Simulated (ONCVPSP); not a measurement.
**Carbon: generating and testing an ONCV potential**

Aim: build the potential from the settings below, then test how well it stands in for the atom: other configurations, scattering, ghost states and the plane-wave cutoff that it needs.

Program: ONCVPSP 4.0.1.1 (patched build). Reference atom: PBE, scalar-relativistic, spherical and spin-unpolarised. All values are calculated.

**1. The atom and the settings**

The settings as typed:

```json
{
  "element": "carbon (C, Z = 6)",
  "type": "optimised norm-conserving Vanderbilt (ONCV)",
  "frozen core": "[He]",
  "valence charge": "4",
  "reference configuration": "2s2 2p2",
  "partial waves": "2s: rc 1.05 bohr, ncon 4, nbas 7, qcut 6.9 1/bohr, 2 projectors, debl 2.6 Ha; 2p: rc 1.60 bohr, ncon 4, nbas 8, qcut 5.1 1/bohr, 2 projectors, debl 1.7 Ha; d scattering state at 0.4 Ha: rc 1.25 bohr, ncon 4, nbas 9, qcut 8.9 1/bohr, 2 projectors, debl 3.9 Ha",
  "local potential": "polynomial inside 0.85 bohr (lpopt 2, dvloc0 4 Ha)",
  "core correction": "not asked for"
}
```

**2. The generation run**

C.dat

```
# ATOM AND REFERENCE CONFIGURATION
# atsym  z   nc   nv     iexc    psfile
  C 6.00    1    2        4      upf
#
#   n    l    f
    1    0    2.00
    2    0    2.00
    2    1    2.00
#
# PSEUDOPOTENTIAL AND OPTIMIZATION
# lmax
    2
#
#   l,   rc,      ep,       ncon, nbas, qcut
    0    1.05    0.00    4    7    6.90
    1    1.60    0.00    4    8    5.10
    2    1.25    0.40    4    9    8.90
#
# LOCAL POTENTIAL
# lloc, lpopt,  rc(5),   dvloc0
    4    2    0.85    4.00
#
# VANDERBILT-KLEINMAN-BYLANDER PROJECTORs
# l, nproj, debl
    0    2    2.60
    1    2    1.70
    2    2    3.90
#
# MODEL CORE CHARGE
# icmod, fcfact, rcfact
    0    0.00    0.00
#
# LOG DERIVATIVE ANALYSIS
# epsh1, epsh2, depsh
   -2.00    5.00    0.02
#
# OUTPUT GRID
# rlmax, drl
    6.00    0.01
#
# TEST CONFIGURATIONS
# ncnf
    4
# nvcnf
#   n    l    f
    2
    2    0    2.00
    2    1    1.00
#
    2
    2    0    2.00
    2    1    0.00
#
    2
    2    0    1.00
    2    1    0.00
#
    2
    2    0    1.00
    2    1    2.00
#
```

Launch:

```console
$ oncvpsp.x < C.dat > C.out
```

The output, C.out (without the consistency checks and plot data):

```text
ONCVPSP  (Optimized Norm-Conservinng Vanderbilt PSeudopotential)
scalar-relativistic version 4.0.1.1, modified

#   n    l    f        energy (Ha)
    1    0    2.00    -1.0046540E+01
    2    0    2.00    -5.0533470E-01
    2    1    2.00    -1.9423794E-01

Reference configufation results
  iterations    25
  all-electron total energy (Ha)   -3.77648101D+01

Begin loop to  construct optimized pseudo wave functions
and semi-local pseudopoentials for all angular momenta

   Wellstate for l =  0  n =  4
     eigenvalue =   2.0947
     asymptotic potential =   2.5947
     half-point radius =  3.4040

Calculating optimized projector #   1

 for l=   0

    Fraction of norm inside rc  0.236252
    Optimizing pswf for qcut=   6.89 a_B^-1,  ecut=  23.73 Ha
    Residual kinetic energy error=  2.68D-04 Ha

    Energy error per electron        Cutoff
         Ha          eV             Ha
         0.01000     0.27211       12.90
         0.00100     0.02721       19.98
         0.00010     0.00272       36.17
         0.00001     0.00027       88.49

Calculating optimized projector #   2

 for l=   0

    Fraction of norm inside rc  0.073722
    Optimizing pswf for qcut=   6.89 a_B^-1,  ecut=  23.73 Ha
    Residual kinetic energy error=  5.20D-04 Ha

    Energy error per electron        Cutoff
         Ha          eV             Ha
         0.01000     0.27211       12.82
         0.00100     0.02721       20.60
         0.00010     0.00272      122.04
         0.00001     0.00027      157.19

   Wellstate for l =  1  n =  4
     eigenvalue =   1.5058
     asymptotic potential =   2.0058
     half-point radius =  4.2147

Calculating optimized projector #   1

 for l=   1

    Fraction of norm inside rc  0.508683
    Optimizing pswf for qcut=   5.10 a_B^-1,  ecut=  13.02 Ha
    Residual kinetic energy error=  3.21D-03 Ha

    Energy error per electron        Cutoff
         Ha          eV             Ha
         0.01000     0.27211       10.74
         0.00100     0.02721       25.16
         0.00010     0.00272       74.29
         0.00001     0.00027       87.76

Calculating optimized projector #   2

 for l=   1

    Fraction of norm inside rc  0.109035
    Optimizing pswf for qcut=   5.10 a_B^-1,  ecut=  13.02 Ha
    Residual kinetic energy error=  8.93D-03 Ha

    Energy error per electron        Cutoff
         Ha          eV             Ha
         0.01000     0.27211       12.74
         0.00100     0.02721       21.00
         0.00010     0.00272       57.66
         0.00001     0.00027       95.04

   Wellstate for l =  2  n =  3
     eigenvalue =   0.4000
     asymptotic potential =   0.9000
     half-point radius =  5.4553

   Wellstate for l =  2  n =  5
     eigenvalue =   4.3000
     asymptotic potential =   4.8000
     half-point radius =  3.0420

Calculating optimized projector #   1

 for l=   2

    Fraction of norm inside rc  0.008606
    Optimizing pswf for qcut=   8.90 a_B^-1,  ecut=  39.65 Ha
    Residual kinetic energy error=  7.26D-08 Ha

    Energy error per electron        Cutoff
         Ha          eV             Ha
         0.01000     0.27211        2.44
         0.00100     0.02721        6.59
         0.00010     0.00272       14.07
         0.00001     0.00027       23.14

Calculating optimized projector #   2

 for l=   2

    Fraction of norm inside rc  0.114860
    Optimizing pswf for qcut=   8.90 a_B^-1,  ecut=  39.65 Ha
    Residual kinetic energy error=  2.07D-05 Ha

    Energy error per electron        Cutoff
         Ha          eV             Ha
         0.01000     0.27211       15.20
         0.00100     0.02721       25.10
         0.00010     0.00272       33.99
         0.00001     0.00027       43.26

Construct Vanderbilt / Kleinmman-Bylander projectors

B matrix Hermiticity error, ll=   0
   1   2   -9.4571E-05

  Orthonormal projector coefficients  6.6898E+00  1.4513E+00

B matrix Hermiticity error, ll=   1
   1   2   -4.7354E-05

  Orthonormal projector coefficients -4.0206E+00 -2.0289E+00

B matrix Hermiticity error, ll=   2
   1   2   -2.3604E-05

  Orthonormal projector coefficients -3.6547E+00 -4.7647E-01

Pseudoatom total energy   -5.345330

Diagnostic tests using Vanderbilt-Kleinman-Bylander pseudopotentials
  1 or more projectors used as specified by nproj input data

   l    rcore       rmatch      e in        delta e   norm test  slope test

   0   1.0519859   1.0839265  -0.5053347  -0.0000041   1.0000277   1.0000040
   0   1.0519859   1.0839265   2.0946653   0.0000181   1.0001677   1.0001677

   1   1.6086685   1.6575111  -0.1942379  -0.0000015   1.0000181   1.0000276
   1   1.6086685   1.6575111   1.5057621   0.0000055   1.0000893   1.0000893

   2   1.2512710   1.2892623   0.4000000   0.0000122   1.0000486   1.0000486
   2   1.2512710   1.2892623   4.3000000   0.0000245   1.0001916   1.0001916

 Testing for bound ghosts
   n   l    E NL Schr. Eq   E Basis Diag.   E Cutoff

   1   0       -0.505339       -0.445954    168.21

   2   1       -0.194239       -0.183518    116.53

 Testing for highly-localized positive-energy ghosts
       l    <radius>/rc     E Basis Diag.   E Cutoff

Test configuration 0

   n   l     f        eae           eps        diff
   1   0  2.0000  -10.04653975
   2   0  2.0000   -0.50533470   -0.50533876   -4.06D-06
   2   1  2.0000   -0.19423794   -0.19423942   -1.49D-06

    Total energies and differences
      AE_ref= -3.77648101D+01  AE_tst= -3.77648101D+01  dif=  0.00D+00
      PS_ref= -5.34532987D+00  PS_tst= -5.34532987D+00  dif=  7.11D-15
      PSP excitation error= -7.11D-15

Test configuration 1

   n   l     f        eae           eps        diff
   1   0  2.0000  -10.59828850
   2   0  2.0000   -0.94660504   -0.94564831    9.57D-04
   2   1  1.0000   -0.62491307   -0.62211772    2.80D-03

    Total energies and differences
      AE_ref= -3.77648101D+01  AE_tst= -3.73656641D+01  dif=  3.99D-01
      PS_ref= -5.34532987D+00  PS_tst= -4.94709393D+00  dif=  3.98D-01
      PSP excitation error=  9.10D-04

Test configuration 2

   n   l     f        eae           eps        diff
   1   0  2.0000  -11.33875003
   2   0  2.0000   -1.48389780   -1.47572831    8.17D-03

    Total energies and differences
      AE_ref= -3.77648101D+01  AE_tst= -3.64779494D+01  dif=  1.29D+00
      PS_ref= -5.34532987D+00  PS_tst= -4.06760621D+00  dif=  1.28D+00
      PSP excitation error=  9.14D-03

Test configuration 3

   n   l     f        eae           eps        diff
   1   0  2.0000  -12.19649715
   2   0  1.0000   -2.06185373   -2.04576333    1.61D-02

    Total energies and differences
      AE_ref= -3.77648101D+01  AE_tst= -3.47068548D+01  dif=  3.06D+00
      PS_ref= -5.34532987D+00  PS_tst= -2.30799744D+00  dif=  3.04D+00
      PSP excitation error=  2.06D-02

Test configuration 4

   n   l     f        eae           eps        diff
   1   0  2.0000  -10.60870300
   2   0  1.0000   -0.95003774   -0.95174808   -1.71D-03
   2   1  2.0000   -0.62834533   -0.62864556   -3.00D-04

    Total energies and differences
      AE_ref= -3.77648101D+01  AE_tst= -3.70439636D+01  dif=  7.21D-01
      PS_ref= -5.34532987D+00  PS_tst= -4.62379052D+00  dif=  7.22D-01
      PSP excitation error= -6.93D-04
```

Wall time 2.8 s (1 thread of Neoverse-V2, shared host).

Partial waves on a coarse radial grid (AE all-electron, PS pseudo):

| r (bohr) | 2s AE | 2s PS | 2p AE | 2p PS |
| --- | --- | --- | --- | --- |
| 0.080 | -0.3027 | 0.0359 | 0.0321 | 0.0111 |
| 0.160 | -0.3446 | 0.0768 | 0.1029 | 0.0441 |
| 0.240 | -0.2578 | 0.1261 | 0.1886 | 0.0976 |
| 0.320 | -0.1138 | 0.1855 | 0.2761 | 0.1686 |
| 0.400 | 0.0474 | 0.2548 | 0.3587 | 0.2517 |
| 0.480 | 0.2047 | 0.3327 | 0.4330 | 0.3401 |
| 0.560 | 0.3473 | 0.4167 | 0.4975 | 0.4275 |
| 0.640 | 0.4706 | 0.5028 | 0.5522 | 0.5092 |
| 0.720 | 0.5736 | 0.5857 | 0.5980 | 0.5825 |
| 0.800 | 0.6564 | 0.6597 | 0.6351 | 0.6454 |
| 0.880 | 0.7199 | 0.7205 | 0.6637 | 0.6958 |
| 0.960 | 0.7660 | 0.7660 | 0.6846 | 0.7310 |
| 1.040 | 0.7967 | 0.7967 | 0.6985 | 0.7492 |
| 1.120 | 0.8143 | 0.8142 | 0.7063 | 0.7514 |
| 1.200 | 0.8206 | 0.8206 | 0.7089 | 0.7415 |
| 1.280 | 0.8178 | 0.8178 | 0.7069 | 0.7255 |
| 1.360 | 0.8074 | 0.8074 | 0.7012 | 0.7089 |
| 1.440 | 0.7911 | 0.7910 | 0.6923 | 0.6943 |
| 1.520 | 0.7700 | 0.7700 | 0.6809 | 0.6811 |
| 1.600 | 0.7454 | 0.7454 | 0.6674 | 0.6674 |
| 1.680 | 0.7182 | 0.7182 | 0.6523 | 0.6523 |
| 1.760 | 0.6892 | 0.6892 | 0.6358 | 0.6358 |
| 1.840 | 0.6590 | 0.6590 | 0.6184 | 0.6184 |
| 1.920 | 0.6282 | 0.6282 | 0.6003 | 0.6003 |
| 2.000 | 0.5972 | 0.5972 | 0.5817 | 0.5817 |
| 2.080 | 0.5664 | 0.5664 | 0.5628 | 0.5628 |

**3. Transferability, from the output's test configurations**

Energies count from the reference configuration 2s2 2p2; the error is all-electron less pseudo.

```tsv
valence configuration	charge	ΔE all-electron (eV)	error AE − PS (meV)
2s2 2p1	+1	10.861	+25
2s2 2p0	+2	35.017	+249
2s1 2p0	+3	83.211	+561
2s1 2p2	+1	19.615	-19
```

**4. Scattering by logarithmic derivatives**

Taken from the files of the generation run. The phase is arctan(r·R′/R) of the radial function R, unwrapped, with energies in Ha. A pole is an energy at which the radial function vanishes at the test radius. The pseudo phase is shifted by a multiple of π to meet the all-electron one at the reference energy. Levels narrower than the energy grid can be missing from the poles. The last column is the largest difference on the grid between −0.5 and +0.5 Ha.

| channel | radius (bohr) | reference (Ha) | poles AE | poles PS | window around the reference with phases within 0.05 rad (Ha) | largest difference near zero (rad) |
| --- | --- | --- | --- | --- | --- | --- |
| s | 1.06 | -0.51 | none | none | the whole range | 0.000 |
| p | 1.63 | -0.19 | 0.83 | 0.83 | the whole range | 0.000 |
| d | 1.27 | 0.40 | none | none | the whole range | 0.000 |

Phases (rad) along the scan:

| E (Ha) | s AE | s PS | p AE | p PS |
| --- | --- | --- | --- | --- |
| -1.98 | 0.328 | 0.327 | 1.048 | 1.048 |
| -1.62 | 0.120 | 0.120 | 0.933 | 0.933 |
| -1.26 | -0.114 | -0.114 | 0.730 | 0.730 |
| -0.90 | -0.353 | -0.353 | 0.323 | 0.323 |
| -0.54 | -0.572 | -0.572 | -0.387 | -0.387 |
| -0.18 | -0.757 | -0.757 | -0.987 | -0.987 |
| 0.18 | -0.907 | -0.907 | -1.298 | -1.298 |
| 0.54 | -1.026 | -1.026 | -1.471 | -1.471 |
| 0.90 | -1.120 | -1.120 | -1.591 | -1.591 |
| 1.26 | -1.196 | -1.196 | -1.692 | -1.692 |
| 1.62 | -1.259 | -1.259 | -1.798 | -1.798 |
| 1.98 | -1.311 | -1.311 | -1.933 | -1.933 |
| 2.34 | -1.355 | -1.355 | -2.151 | -2.151 |
| 2.70 | -1.393 | -1.393 | -2.579 | -2.575 |
| 3.06 | -1.426 | -1.426 | -3.325 | -3.314 |
| 3.42 | -1.455 | -1.455 | -3.926 | -3.916 |
| 3.78 | -1.481 | -1.482 | -4.219 | -4.211 |
| 4.14 | -1.506 | -1.506 | -4.372 | -4.364 |
| 4.50 | -1.528 | -1.529 | -4.465 | -4.458 |
| 4.86 | -1.549 | -1.550 | -4.528 | -4.521 |

**5. Plane-wave cutoff and ghosts**

From the same output: the cutoffs (Ha) at which the residual kinetic energy of the hardest occupied pseudo-wave falls to 1 and 0.1 mHa per electron are 25 Ha and 74 Ha.

The program's own ghost test: no bound ghost flagged; no localised positive-energy state flagged.

Cutoff (Ha) at which the first wave of each channel reaches a given error (Ha per electron):

| error | s | p | d |
| --- | --- | --- | --- |
| 1.0e-02 | 12.9 | 10.7 | 2.4 |
| 3.2e-03 | 16.8 | 13.2 | 4.2 |
| 1.0e-03 | 20.0 | 25.2 | 6.6 |
| 3.2e-04 | 23.3 | 64.1 | 10.0 |
| 1.0e-04 | 36.2 | 74.3 | 14.1 |
| 3.2e-05 | 66.8 | 80.5 | 18.6 |
| 1.0e-05 | 88.5 | 87.8 | 23.1 |

**6. Results**

| quantity | value |
| --- | --- |
| cutoffs for 1 and 0.1 mHa per electron, occupied waves | 25 Ha and 74 Ha |
| bound ghosts | none found |
| GHOST(+) flags | none at low energy |
| largest test error (AE − PS) | +561 meV, for 2s1 2p0 |
| largest phase difference near zero energy, channels read | 0.000 rad |

In words: By total energies transferability is poor: the largest error is 561 meV on 83.2 eV, for 2s1 2p0. That test lies far up in energy; among those under 40 eV, nearer to bonding, the largest error is 249 meV. The potential is of middling hardness: the looser tolerance needs 25 Ha. The tighter tolerance needs 74 Ha, and converged work needs a cutoff nearer that. At the looser tolerance the 2p wave is the slowest; 2s needs 20 Ha. It is free of bound ghosts as far as tested. Near zero energy the phases of the channels with partial waves agree within 0.001 rad.
